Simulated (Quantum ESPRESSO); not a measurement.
WS:

```xyz
2
Lattice="3.4448 0.0000 0.0000 0.0000 3.4448 0.0000 0.0000 0.0000 3.4448" Properties=species:S:1:pos:R:3 pbc="T T T"
W     1.7224    1.7224    1.7224
S     0.0000    0.0000    0.0000
```

The cell was built by a generator and needn't be a form met in nature.

```yaml
Program: Quantum ESPRESSO 7.5
Task: single point
Functional: PBE
Potentials_or_basis: SSSP 1.3 efficiency PBE
Cutoff: 748 eV
Density_cutoff: 5987 eV
k_mesh: 8 × 8 × 8
Occupations: fermi-dirac, width 0.05 eV
Spin: no spin polarisation
```

On this cell: pressure -35.6 GPa; largest force zero by symmetry; band gap on the k mesh none (metal or under the smearing width).

The same run follows on a disturbed copy (atoms moved at random, drawn with an rms of 0.05 Å):

```xyz
2
Lattice="3.4448 0.0000 0.0000 0.0000 3.4448 0.0000 0.0000 0.0000 3.4448" Properties=species:S:1:pos:R:3 pbc="T T T"
W     1.7314    1.7064    1.7241
S     0.0434    0.0071    0.0001
```

What does the disturbed cell give?

The energy (extrapolated to zero smearing) moves by -1.8 meV/atom; pressure -35.6 GPa; largest force 0.167 eV/Å; band gap on the k mesh none (metal or under the smearing width).

Forces on the atoms (eV/Å):
```
W   -0.139 -0.093  0.006
S    0.139  0.093 -0.006
```

The energy falls, though the first cell shows no forces: that form is unstable against this distortion, unless noise or another electronic state is at work.

Caveats: the pressure on the cell as given is tens of GPa (some runs); the cell as given lies far from equilibrium (some runs).

Run times: of two timed runs behind this (PBE single point; inputs of 2 atoms), the shorter needed 24 s of wall time and the longer 90 s, on one thread of Arm Neoverse V2. Launch command of the longer: `OMP_NUM_THREADS=1 pw.x -in pw.in > pw.out`. The hosts were shared, so the times are rough.
